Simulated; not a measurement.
# MnFeSi4: a trial structure relaxed

Aim: relax a trial structure of MnFeSi4 and see where it ends.

Method: DFT PBE, scalar-relativistic, plane waves, PAW.

## (1) The starting structure

Symmetry: P-6m2, No. 187, hexagonal system. The conventional cell has a = 5.020 Å, b = 5.020 Å, c = 4.692 Å, α = 90.00°, β = 90.00°, γ = 120.00°. Mn (site symmetry -6m2) has 3 Si at 1.93 Å as nearest neighbours. Around Fe (site symmetry -6m2) lie 2 Mn at 2.35 Å. Around Si (site symmetry mm2) lie 2 Si at 1.68 Å and 1 Mn at 1.93 Å. Si (site symmetry -6m2) has 6 Si at 2.56 Å and 3 Mn at 2.90 Å as nearest neighbours.

Structure file:

```cif
data_structure
_symmetry_space_group_name_H-M 'P-6m2'
_symmetry_Int_Tables_number 187
_cell_length_a 5.0204
_cell_length_b 5.0204
_cell_length_c 4.6916
_cell_angle_alpha 90.000
_cell_angle_beta 90.000
_cell_angle_gamma 120.000
_cell_volume 102.41
loop_
_atom_site_label
_atom_site_type_symbol
_atom_site_symmetry_multiplicity
_atom_site_Wyckoff_symbol
_atom_site_fract_x
_atom_site_fract_y
_atom_site_fract_z
_atom_site_occupancy
Mn1 Mn 1 f 0.66667 0.33333 0.50000 1
Fe1 Fe 1 e 0.66667 0.33333 0.00000 1
Si1 Si 3 k 0.88857 0.11143 0.50000 1
Si2 Si 1 d 0.33333 0.66667 0.50000 1
```

The cell is invented: random cell by space group and Wyckoff sites (P-6m2, No. 187). The dimensions are guesses.

## (2) The guess as it stands, on a coarse mesh

Input file input.yaml:

```yaml
crystal:
  lattice:
    - [5.02041873, 0.0, 0.0]
    - [-2.51020936, 4.34781015, 0.0]
    - [0.0, 0.0, 4.69162593]
  atoms:
    - { symbol: Mn, position: [0.66666667, 0.33333333, 0.5], spin: 4.0 }
    - { symbol: Fe, position: [0.66666667, 0.33333333, 0.0], spin: 4.0 }
    - { symbol: Si, position: [0.88856796, 0.11143204, 0.5] }
    - { symbol: Si, position: [0.88856796, 0.77713591, 0.5] }
    - { symbol: Si, position: [0.22286409, 0.11143204, 0.5] }
    - { symbol: Si, position: [0.33333333, 0.66666667, 0.5] }
basis:
  ecutwfc: 420
kpoints:
  mp_grid: { grid: [6, 6, 4] }
hamiltonian:
  xc: pbe
scf:
  occupations: { method: gaussian, width: 0.1 }
  lower_state_search: "off"
output:
  forces: true
  stress: true
  eigenvalues: true
  populations: true
magnetization:
  spin_polarized: true
```

Started as:

```console
$ dft run input.yaml --threads 1 --pin off --max-ram 2560MiB --backend cpu --events-out ev --progress --plain --runs-dir out
```

Standard output, shortened:

```text
Warning: RAYON_NUM_THREADS=1 ignored (pool sized by the plan → 1); use --threads N
[...]
Pseudopotentials: kind: paw
Pseudopotential: Mn, paw, valence charge 15, recommended cutoff 420 eV (normal), Mn.paw
Pseudopotential: Fe, paw, valence charge 16, recommended cutoff 420 eV (normal), Fe.paw
Pseudopotential: Si, paw, valence charge 4, recommended cutoff 420 eV (normal), Si.paw
Functional definition: PBE
[...]
Crystal: 6 atoms, lattice volume = 102.408 Å³
Basis set: ecut = 420 eV, 2061 PW (Γ), exchange–correlation on 72×72×64 points (8 copies of the dense FFT grid, shifted against one another)
Bands: 34, of which v1, the nominal top of the filled ones, is band 24 counted from 1 (23 counted from 0)
[...]
  atom   3  Si   -26.28443664    15.17532659     0.00000000
  atom   4  Si    -0.00000002   -30.35065315     0.00000000
  atom   5  Si    26.28443666    15.17532656     0.00000000
  atom   6  Si    -0.00000000    -0.00000000     0.00000000
[...]
--- Stress (GPa, compression-positive) ---
      110.316918      -0.000000       0.000000
       -0.000000     110.316918       0.000000
        0.000000       0.000000      -4.619339
  P = ⅓ Tr σ = 72.0048 GPa (720.048 kbar)
--- Band table (eV; the first three rows and the last of 42) ---
[...]
--- Löwdin populations: 6 sites ---
  site symbol       q [e]    m [muB]
     0     Mn     15.1780     0.1892
     1     Fe     15.3521     3.4250
     2     Si      3.9086    -0.0877
     3     Si      3.9086    -0.0877
     4     Si      3.9086    -0.0877
     5     Si      3.8678    -0.2464
  spilling = 0.018649 (of n_electrons = 47.000000)
```

Run time: 13 s. Hardware: 1 thread of Intel Xeon 6975P-C (Granite Rapids), shared host; peak memory 0.48 GiB.

Site by site:

| atom | moment in the atom's sphere (μB) | Löwdin electrons |
| --- | --- | --- |
| Mn1 | 0.13 | 15.18 |
| Fe2 | 3.14 | 15.35 |
| Si3 | -0.02 | 3.91 |
| Si4 | -0.02 | 3.91 |
| Si5 | -0.02 | 3.91 |
| Si6 | -0.12 | 3.87 |

The Löwdin counts miss 0.88 of the 47 electrons, which the atomic orbitals do not span, so they are no charges.

From the probe: pressure 72.0 GPa, largest force 30.35 eV/Å, gap on this mesh none (metal). A cheap, loose relaxation comes first.

## (3) Rough relaxation on the coarse mesh

Edit input.yaml of step 2 so:

```diff
@@ -28 +28,6 @@
   spin_polarized: true
+relax:
+  adjacent_minimum: "off"
+  f_tol: 0.04
+  max_steps: 70
+  cell: { stress_tol: 0.4 }
```

Started as:

```console
$ dft run input.yaml --threads 1 --pin off --max-ram 2560MiB --backend cpu --events-out ev --progress --plain --runs-dir out
```

Standard output:

```text
Warning: RAYON_NUM_THREADS=1 ignored (pool sized by the plan → 1); use --threads N
Engine: dft, x86_64-unknown-linux-gnu
[... 5 set-up lines as earlier in the session ...]
  parameter kappa = 0.804
  parameter beta = 0.06672455060314922
  exchange = pbe_x(kappa = kappa, mu = beta*pi^2/3)
  correlation = pbe_c(beta = beta)
Crystal: 6 atoms, lattice volume = 102.408 Å³
Basis set: ecut = 420 eV, 2061 PW (Γ), exchange–correlation on 72×72×64 points (8 copies of the dense FFT grid, shifted against one another)
Bands: 34, of which v1, the nominal top of the filled ones, is band 24 counted from 1 (23 counted from 0)
Symmetry: 12 space group operations
Space group: P-6m2 (ITA 187), of the structure as read, at distance tolerance 4.7e-5 Å
Magnetic group: BNS 187.209 (UNI 1439), of the structure as read, at distance tolerance 4.7e-5 Å
k-points: 21 of 144 (time reversal used)
Non-local potential: Mn, projectors of the file, l = 0: 3, l = 1: 2, l = 2: 3, l = 3: 1
Non-local potential: Fe, projectors of the file, l = 0: 3, l = 1: 2, l = 2: 3, l = 3: 1
Non-local potential: Si, projectors of the file, l = 0: 2, l = 1: 2, l = 2: 2
PAW form: soft (Blöchl's): semilocal exchange-correlation on the pseudo side does not see the compensation charge
PAW one-centre angular grid: Mn, 590 points (default); XC on 64 Gauss nodes
PAW one-centre angular grid: Fe, 590 points (default); XC on 64 Gauss nodes
PAW one-centre angular grid: Si, 110 points (default); XC on 64 Gauss nodes
Initial density: superposition of atomic densities (chi_scale 0.1, normalization cell)
Starting moments: Σ|m| = 8 μB on 2 of 6 sites
Initial wavefunctions: pseudopotential atomic-orbital guess
Functional: x = pbe(κ = 0.804, μ = 0.2195149727645171), c = pbe(β = 0.06672455060314922)
SCF iter   1: F=—  HF=-10909.298703 eV  |F-HF|=—  |Δ(HF+E_count)|=         —  Δρ=1.84e-1 (↑5.35e-2 ↓1.84e-1)  dr2=6.65e1  dr2_m=8.74e0  M=5.325 μB ∫|m|=5.896 μB  β_m=0.30  ethr=3.10e-3  ⟨swp⟩=8.1  Hψ=7783  notcnv=0
preconditioner: auto → Kerker (q_TF=auto, 2.396 Å⁻¹)  [metal: Δε(μ)=0.025 eV  Ē_g=8.329 eV  σ=0.100 eV  W_gap=0.14  n_scr=20 (ndim 8)  ℏωp=20.4 eV  f_vac=0.000  D(μ)=1.26/eV (n_scr^D=8)]
spin=Collinear: Kerker preconditioning applied to the charge; magnetization (m = ρ↑ − ρ↓) channel mixes plain (no charge-response kernel on spin).
SCF iter   2: F=—  HF=-10904.810750 eV  |F-HF|=—  |Δ(HF+E_count)|=    4.49e0  Δρ=1.43e-1 (↑1.16e-1 ↓1.43e-1)  dr2=3.93e1  dr2_m=6.41e0  M=4.746 μB ∫|m|=4.904 μB  β_m=0.30  ethr=3.10e-3  ⟨swp⟩=4.0  Hψ=3665  notcnv=0  defer=116
Mixer restart at iter 2: flushing history
spin-set hold released at iteration 2 (the charge has settled, or the pull on large starting moments outlasts its swing): the magnetisation degrees of freedom join the quasi-Newton model from the next iteration; the mixer history was flushed
SCF iter   3: F=—  HF=-10905.816809 eV  |F-HF|=—  |Δ(HF+E_count)|=    1.01e0  Δρ=1.55e-1 (↑6.67e-2 ↓1.55e-1)  dr2=5.75e1  dr2_m=4.10e0  M=4.968 μB ∫|m|=5.579 μB  β_m=0.25  ethr=3.10e-3  ⟨swp⟩=4.0  Hψ=3814  notcnv=0  defer=110
SCF iter   4: F=—  HF=-10901.570269 eV  |F-HF|=—  |Δ(HF+E_count)|=    4.25e0  Δρ=5.37e-2 (↑5.37e-2 ↓5.26e-2)  dr2=9.04e0  dr2_m=1.74e0  M=5.418 μB ∫|m|=5.810 μB  β_m=0.37  ethr=3.10e-3  ⟨swp⟩=3.4  Hψ=3286  notcnv=0  defer=124
SCF iter   5: F=—  HF=-10901.243152 eV  |F-HF|=—  |Δ(HF+E_count)|=   3.27e-1  Δρ=1.14e-1 (↑1.81e-2 ↓1.14e-1)  dr2=1.72e1  dr2_m=3.17e0  M=3.823 μB ∫|m|=4.179 μB  β_m=0.25  ethr=3.10e-3  ⟨swp⟩=3.2  Hψ=2956  notcnv=0  defer=121
SCF iter   6: F=—  HF=-10900.316493 eV  |F-HF|=—  |Δ(HF+E_count)|=   9.27e-1  Δρ=7.57e-2 (↑2.76e-2 ↓7.57e-2)  dr2=7.21e0  dr2_m=1.70e0  M=3.878 μB ∫|m|=4.330 μB  β_m=0.33  ethr=3.10e-3  ⟨swp⟩=2.8  Hψ=2448  notcnv=0  defer=126
SCF iter   7: F=—  HF=-10900.136727 eV  |F-HF|=—  |Δ(HF+E_count)|=   1.80e-1  Δρ=2.83e-2 (↑1.20e-2 ↓2.83e-2)  dr2=1.17e0  dr2_m=2.87e-1  M=3.838 μB ∫|m|=4.396 μB  β_m=0.61  ethr=3.10e-3  ⟨swp⟩=2.6  Hψ=2239  notcnv=0  defer=124
SCF iter   8: F=—  HF=-10900.188376 eV  |F-HF|=—  |Δ(HF+E_count)|=   5.16e-2  Δρ=2.35e-2 (↑2.35e-2 ↓1.57e-2)  dr2=1.45e0  dr2_m=7.44e-2  M=3.363 μB ∫|m|=4.012 μB  β_m=0.60  ethr=2.50e-3  ⟨swp⟩=2.5  Hψ=2022  notcnv=0  defer=117
SCF iter   9: F=—  HF=-10900.115176 eV  |F-HF|=—  |Δ(HF+E_count)|=   7.32e-2  Δρ=5.55e-3 (↑3.28e-3 ↓5.55e-3)  dr2=3.94e-2  dr2_m=7.66e-3  M=3.205 μB ∫|m|=3.994 μB  β_m=0.69  ethr=2.50e-3  ⟨swp⟩=2.0  Hψ=1836  notcnv=0  defer=122
SCF iter  10: F=—  HF=-10900.120544 eV  |F-HF|=—  |Δ(HF+E_count)|=   5.37e-3  Δρ=6.27e-3 (↑1.47e-3 ↓6.27e-3)  dr2=4.36e-2  dr2_m=1.14e-2  M=3.281 μB ∫|m|=4.130 μB  β_m=0.69  ethr=8.38e-5  ⟨swp⟩=2.2  Hψ=2253  notcnv=0  defer=122
SCF iter  11: F=—  HF=-10900.126200 eV  |F-HF|=—  |Δ(HF+E_count)|=   5.66e-3  Δρ=3.63e-3 (↑6.04e-4 ↓3.63e-3)  dr2=1.33e-2  dr2_m=4.00e-3  M=3.149 μB ∫|m|=4.100 μB  β_m=0.72  ethr=8.38e-5  ⟨swp⟩=1.6  Hψ=1512  notcnv=0  defer=122
SCF iter  12: F=—  HF=-10900.126783 eV  |F-HF|=—  |Δ(HF+E_count)|=   5.83e-4  Δρ=1.19e-3 (↑4.31e-4 ↓1.19e-3)  dr2=1.34e-3  dr2_m=5.15e-4  M=3.116 μB ∫|m|=4.107 μB  β_m=0.86  ethr=2.82e-5  ⟨swp⟩=1.2  Hψ=1364  notcnv=0  defer=120
SCF iter  13: F=—  HF=-10900.127063 eV  |F-HF|=—  |Δ(HF+E_count)|=   2.80e-4  Δρ=1.86e-4 (↑1.46e-4 ↓1.86e-4)  dr2=7.51e-5  dr2_m=1.01e-5  M=3.075 μB ∫|m|=4.103 μB  β_m=0.92  ethr=2.85e-6  ⟨swp⟩=2.0  Hψ=1954  notcnv=0  defer=120
SCF iter  14: F=—  HF=-10900.127110 eV  |F-HF|=—  |Δ(HF+E_count)|=   4.72e-5  Δρ=5.79e-4 (↑2.05e-4 ↓5.79e-4)  dr2=6.62e-4  dr2_m=5.26e-5  M=3.080 μB ∫|m|=4.117 μB  β_m=0.92  ethr=1.60e-7  ⟨swp⟩=2.1  Hψ=2095  notcnv=0  defer=120
SCF iter  15: F=—  HF=-10900.127095 eV  |F-HF|=—  |Δ(HF+E_count)|=   1.50e-5  Δρ=2.74e-4 (↑6.93e-5 ↓2.74e-4)  dr2=1.28e-4  dr2_m=1.51e-5  M=3.070 μB ∫|m|=4.108 μB  β_m=0.87  ethr=1.60e-7  ⟨swp⟩=2.0  Hψ=1684  notcnv=0  defer=120
SCF iter  16: F=—  HF=-10900.127096 eV  |F-HF|=—  |Δ(HF+E_count)|=   1.26e-6  Δρ=1.73e-4 (↑6.19e-5 ↓1.73e-4)  dr2=5.88e-5  dr2_m=5.47e-6  M=3.070 μB ∫|m|=4.110 μB  β_m=0.94  ethr=1.60e-7  ⟨swp⟩=1.0  Hψ=1306  notcnv=0  defer=120
SCF iter  17: F=—  HF=-10900.127097 eV  |F-HF|=—  |Δ(HF+E_count)|=   2.76e-7  Δρ=1.31e-4 (↑3.02e-5 ↓1.31e-4)  dr2=3.10e-5  dr2_m=2.84e-6  M=3.069 μB ∫|m|=4.111 μB  β_m=0.64  ethr=1.25e-7  ⟨swp⟩=1.0  Hψ=1306  notcnv=0  defer=120
SCF iter  18: F=—  HF=-10900.127096 eV  |F-HF|=—  |Δ(HF+E_count)|=   8.55e-7  Δρ=1.92e-5 (↑1.92e-5 ↓1.89e-5)  dr2=1.56e-6  dr2_m=4.07e-8  M=3.070 μB ∫|m|=4.113 μB  β_m=0.50  ethr=6.60e-8  ⟨swp⟩=1.0  Hψ=1306  notcnv=0  defer=120
SCF iter  19: F=—  HF=-10900.127096 eV  |F-HF|=—  |Δ(HF+E_count)|=   3.56e-8  Δρ=1.50e-5 (↑3.35e-6 ↓1.50e-5)  dr2=3.75e-7  dr2_m=4.56e-8  M=3.071 μB ∫|m|=4.113 μB  β_m=0.75  ethr=3.33e-9  ⟨swp⟩=1.6  Hψ=1359  notcnv=0  defer=120
SCF iter  20: F=—  HF=-10900.127096 eV  |F-HF|=—  |Δ(HF+E_count)|=   1.28e-8  Δρ=1.10e-5 (↑2.37e-6 ↓1.10e-5)  dr2=2.23e-7  dr2_m=2.09e-8  M=3.071 μB ∫|m|=4.113 μB  β_m=0.88  ethr=7.98e-10  ⟨swp⟩=1.0  Hψ=1306  notcnv=0  defer=120
SCF iter  21: F=-10900.127096 eV  HF=-10900.127096 eV  |F-HF|=2.45e-9  |Δ(HF+E_count)|=  3.17e-10  Δρ=1.46e-6 (↑3.27e-7 ↓1.46e-6)  dr2=3.26e-9  dr2_m=4.03e-10  M=3.070 μB ∫|m|=4.113 μB  ethr=2.13e-10  ⟨swp⟩=10.8  Hψ=6544  notcnv=0
SCF 1 converged in 21 iterations: F = -10900.127096 eV  dr2 = 3.26e-9
relax step   1: F+E_penalty+E_count = -10900.12709586 eV  Δ(F+E_penalty+E_count) = +0.000e0 eV  max|allowed force component| = 3.035e1 eV/Å  Δτ_max = 0.0000 Å  P = +72.005 GPa  Ω = 102.408 Å³  (21 SCF iters, dr2 threshold 1.00e-7 eV, accepted)
[... from here on, the SCF cycles and remarks between the steps are left out ...]
relax step   2: F+E_penalty+E_count = -10910.26323093 eV  Δ(F+E_penalty+E_count) = -1.014e1 eV  max|allowed force component| = 7.165e0 eV/Å  Δτ_max = 0.0942 Å  P = +35.730 GPa  Ω = 112.322 Å³  energy of the carried Pulay correction = -2.345e-3 eV  (18 SCF iters, dr2 threshold 6.00e-7 eV, accepted)
relax step   3: F+E_penalty+E_count = -10913.37941506 eV  Δ(F+E_penalty+E_count) = -3.116e0 eV  max|allowed force component| = 3.511e0 eV/Å  Δτ_max = 0.0163 Å  P = +19.250 GPa  Ω = 121.970 Å³  energy of the carried Pulay correction = -4.430e-3 eV  (16 SCF iters, dr2 threshold 6.00e-7 eV, accepted)
relax step   4: F+E_penalty+E_count = -10914.94082345 eV  Δ(F+E_penalty+E_count) = -1.561e0 eV  max|allowed force component| = 1.267e0 eV/Å  Δτ_max = 0.0171 Å  P = +6.941 GPa  Ω = 131.294 Å³  energy of the carried Pulay correction = -6.283e-3 eV  (16 SCF iters, dr2 threshold 6.00e-7 eV, accepted)
relax step   5: F+E_penalty+E_count = -10915.29310453 eV  Δ(F+E_penalty+E_count) = -3.523e-1 eV  max|allowed force component| = 2.825e-1 eV/Å  Δτ_max = 0.0106 Å  P = +0.681 GPa  Ω = 136.019 Å³  energy of the carried Pulay correction = -7.167e-3 eV  (22 SCF iters, dr2 threshold 6.00e-7 eV, accepted)
relax step   6: F+E_penalty+E_count = -10915.37484408 eV  Δ(F+E_penalty+E_count) = -8.174e-2 eV  max|allowed force component| = 2.703e-1 eV/Å  Δτ_max = 0.0046 Å  P = -0.295 GPa  Ω = 131.999 Å³  energy of the carried Pulay correction = -6.417e-3 eV  (13 SCF iters, dr2 threshold 6.00e-7 eV, accepted)
relax step   7: F+E_penalty+E_count = -10915.37750258 eV  Δ(F+E_penalty+E_count) = -2.658e-3 eV  max|allowed force component| = 1.639e-1 eV/Å  Δτ_max = 0.0027 Å  P = -0.066 GPa  Ω = 131.493 Å³  energy of the carried Pulay correction = -6.321e-3 eV  (9 SCF iters, dr2 threshold 6.00e-7 eV, accepted)
relax step   8: F+E_penalty+E_count = -10915.37878529 eV  Δ(F+E_penalty+E_count) = -1.283e-3 eV  max|allowed force component| = 4.438e-3 eV/Å  Δτ_max = 0.0041 Å  P = +0.030 GPa  Ω = 131.179 Å³  energy of the carried Pulay correction = -6.261e-3 eV  (10 SCF iters, dr2 threshold 6.00e-7 eV, accepted)
relax step   9: F+E_penalty+E_count = -10915.58010379 eV  Δ(F+E_penalty+E_count) = -2.013e-1 eV  max|allowed force component| = 7.182e-3 eV/Å  Δτ_max = 0.0000 Å  P = +2.131 GPa  Ω = 131.179 Å³  stress off target by 3.13e0 GPa  SCF on the basis re-selected at this cell (its energy is not comparable with the rows above)  (14 SCF iters)
relax step  10: F+E_penalty+E_count = -10915.60428891 eV  Δ(F+E_penalty+E_count) = -2.419e-2 eV  max|allowed force component| = 1.531e-2 eV/Å  Δτ_max = 0.0030 Å  P = -0.761 GPa  Ω = 135.443 Å³  energy of the carried Pulay correction = -8.165e-4 eV  (17 SCF iters, dr2 threshold 6.00e-7 eV, accepted)
relax step  11: F+E_penalty+E_count = -10915.61083655 eV  Δ(F+E_penalty+E_count) = -6.548e-3 eV  max|allowed force component| = 4.851e-3 eV/Å  Δτ_max = 0.0018 Å  P = +0.024 GPa  Ω = 134.471 Å³  energy of the carried Pulay correction = -6.062e-4 eV  (13 SCF iters, dr2 threshold 6.00e-7 eV, accepted)
relax step  12: F+E_penalty+E_count = -10915.61139437 eV  Δ(F+E_penalty+E_count) = -5.578e-4 eV  max|allowed force component| = 5.037e-3 eV/Å  Δτ_max = 0.0000 Å  P = +0.019 GPa  Ω = 134.471 Å³  stress off target by 2.52e-2 GPa  SCF on the basis re-selected at this cell (its energy is not comparable with the rows above)  (10 SCF iters)
basis re-selected at this cell: Δ(F+E_penalty+E_count) = -5.578e-4 eV, ΔP = -0.005 GPa vs the last step (what re-selecting the basis moved, of the pressure what is left beyond the Pulay correction that the steps carried, after the strain that the cell walked since its last selection, with what the two solves' SCF thresholds leave and, on support functions, any second-order correction that the steps lacked; it is no measure of the basis error at this ecutwfc). The dense FFT grid was sized anew with the basis: this SCF ran on 45×45×30 points, the steps before it on 40×40×30, so part of this shift can come from that change (see relax.cell in the input reference). This SCF's stress stands 2.52e-2 GPa from its target on what of the cell is left free (relax.cell.stress_tol is 4.00e-1 GPa) and its largest allowed force component is 5.04e-3 eV/Å (relax.f_tol is 4.00e-2 eV/Å): within both
SCF converged after 10 iterations
Magnetization: 2.5844 μB (24.7922 up, 22.2078 down)
Absolute magnetization: 3.2006 μB (∫|ρ↑−ρ↓|, with the PAW one-centre terms)
Spin contamination: 0.4218 ħ² per cell (⟨S²⟩ above its minimum at these occupations)
Per-site moments (μB) at R_I (Å): [(-0.0944682804615041, 0.8775268626890222), (2.454591676565112, 0.8775268626890222), (0.0014291779578905518, 0.8908604273584408), (0.001429177957890748, 0.89086042735844), (0.0014291779578906654, 0.8908604273584407), (0.0019546297331501706, 1.257724544221138)]
Free energy (F): -10915.611394 eV
Harris-Foulkes:  -10915.611394 eV  (|F-HF|=6.28e-10)
Internal energy: -10915.579013 eV  (E = F + TS)
E sigma→0 (E₀):  -10915.595204 eV
Entropy (-TS):   -0.032381 eV (-5.397 meV/atom)
Fermi energy:    5.953559 eV
--- Per-component energies (eV) ---
  E_band       = -769.245900
  E_kinetic    = 812.110679
  E_local      = -8317.670700  (includes V_loc(G=0)·N_el)
  E_nonlocal   = 569.036233
  E_hartree    = 3628.499384
  E_xc         = -447.532325
  E_vxc        = -477.463590  (∫ρ·V_xc dr)
  E_paw        = -4718.780664  (= ΣΔE_a)
  E_vpaw       = -612.259725  (= ΣTr[D̂ρ^β])
  E_aug_tail   = 0.000913  (compensation charges beyond the density's cutoff)
  E_ewald      = -2441.242532
  E_smearing   = -0.032381  (= −TS)
  E_closure    = -0.000000  (closes the sum)
  Σ components = -10915.611394   (vs F -10915.611394, Δ=0.00e0)
--- Forces (eV/Å), atoms counted from 1 ---
  atom   1  Mn    -0.00000000     0.00000000     0.00000000
  atom   2  Fe    -0.00000000     0.00000000     0.00000000
  atom   3  Si     0.00436192    -0.00251836     0.00000000
  atom   4  Si     0.00000000     0.00503672    -0.00000000
  atom   5  Si    -0.00436192    -0.00251836     0.00000000
  atom   6  Si     0.00000000    -0.00000000    -0.00000000
  max |Σ_I F_I| component: 2.06e-16 eV/Å
--- Stress (GPa, compression-positive) ---
        0.025229       0.000000      -0.000000
        0.000000       0.025229      -0.000000
       -0.000000      -0.000000       0.005309
  P = ⅓ Tr σ = 0.0186 GPa (0.186 kbar)
--- Band table (eV; the first three rows and the last of 42) ---
  k-point 0 ↑: bands = ["-82.8940", "-72.7154", "-49.0371", "-49.0371", "-48.8423", "-41.6263", "-41.4869", "-41.4869", "-4.9784", "-0.7670", "-0.1413", "-0.1413", "1.0568", "2.1491", "2.1491", "2.1918", "2.3590", "2.3590", "3.3710", "3.3710", "4.3854", "5.1603", "5.2840", "5.2840", "6.4775", "6.4775", "7.9433", "9.3750", "9.3750", "9.6032", "9.6032", "9.8558", "10.1507", "11.0256"]
[... 3 lines left out ...]
--- Relaxed structure (10 steps of the walk, 10 accepted, 2 SCFs on fresh bases) ---
  F+E_penalty+E_count = -10915.61139437 eV   max|allowed force component| = 5.037e-3 eV/Å   (the final SCF, on the basis selected at the relaxed cell)
  cell:  # Å, volume = 134.4713 Å³
    - [6.04110423435747, -3.473647548083743e-9, 0.0]
    - [-3.0205521141704685, 5.2317497356001335, 0.0]
    - [0.0, 0.0, 4.254675697886168]
  atoms:
    - { symbol: Mn, position: [0.6666666666666666, 0.3333333333333333, 0.5] }
    - { symbol: Fe, position: [0.6666666666666666, 0.3333333333333333, 0.0] }
    - { symbol: Si, position: [0.8730662224503011, 0.12693377754969906, 0.5] }
    - { symbol: Si, position: [0.873066222450301, 0.7461324449006016, 0.5] }
    - { symbol: Si, position: [0.25386755509939807, 0.12693377754969906, 0.5] }
    - { symbol: Si, position: [0.33333333333333337, 0.6666666666666665, 0.5] }
--- Löwdin populations: 6 sites ---
  site symbol       q [e]    m [muB]
     0     Mn     14.8880    -0.1078
     1     Fe     15.4250     2.7849
     2     Si      4.1022    -0.0214
     3     Si      4.1022    -0.0214
     4     Si      4.1022    -0.0214
     5     Si      3.8723    -0.0136
  spilling = 0.010811 (of n_electrons = 47.000000)
```

Wall time 2.1 min (1 thread of Intel Xeon 6975P-C (Granite Rapids), shared host); peak memory 0.56 GiB.

Step by step:

| step | energy from step 1 (eV/cell) | largest force component (eV/Å) | pressure (GPa) | volume (Å³) |
| --- | --- | --- | --- | --- |
| 1 | 0.0000 | 30.3507 | 72.00 | 102.41 |
| 2 | -10.1361 | 7.1652 | 35.73 | 112.32 |
| 3 | -13.2523 | 3.5110 | 19.25 | 121.97 |
| 4 | -14.8137 | 1.2674 | 6.94 | 131.29 |
| 5 | -15.1660 | 0.2825 | 0.68 | 136.02 |
| 6 | -15.2477 | 0.2703 | -0.30 | 132.00 |
| 7 | -15.2504 | 0.1639 | -0.07 | 131.49 |
| 8 | -15.2517 | 0.0044 | 0.03 | 131.18 |
| 9 | -15.4530 | 0.0072 | 2.13 | 131.18 |
| 10 | -15.4772 | 0.0153 | -0.76 | 135.44 |
| 11 | -15.4837 | 0.0049 | 0.02 | 134.47 |
| 12 | -15.4843 | 0.0050 | 0.02 | 134.47 |

Step 1 is the start. Steps 9, 12 each repeat the geometry before them on a plane-wave basis chosen anew, so the energy can jump there without any move.

|  | before | after | change |
| --- | --- | --- | --- |
| a (Å) | 5.020 | 6.041 | +20.3 % |
| b (Å) | 5.020 | 6.041 | +20.3 % |
| c (Å) | 4.692 | 4.255 | -9.3 % |
| volume (Å³/atom) | 17.07 | 22.41 | +31.3 % |
| shortest distance (Å) | 1.678 | 2.127 | +26.8 % |
| space group (0.01 Å) | P-6m2 | P-6m2 | same |

Forces and stress were held to the start's 12 operations: a distortion of lower symmetry was not tested.

Per atom:

| atom | moment in the atom's sphere (μB) | Löwdin electrons |
| --- | --- | --- |
| Mn1 | -0.09 | 14.89 |
| Fe2 | 2.45 | 15.42 |
| Si3 | 0.00 | 4.10 |
| Si4 | 0.00 | 4.10 |
| Si5 | 0.00 | 4.10 |
| Si6 | 0.00 | 3.87 |

The Löwdin counts miss 0.51 of the 47 electrons, which the atomic orbitals do not span, so they are no charges.

(Continued in part 2 of 3.)
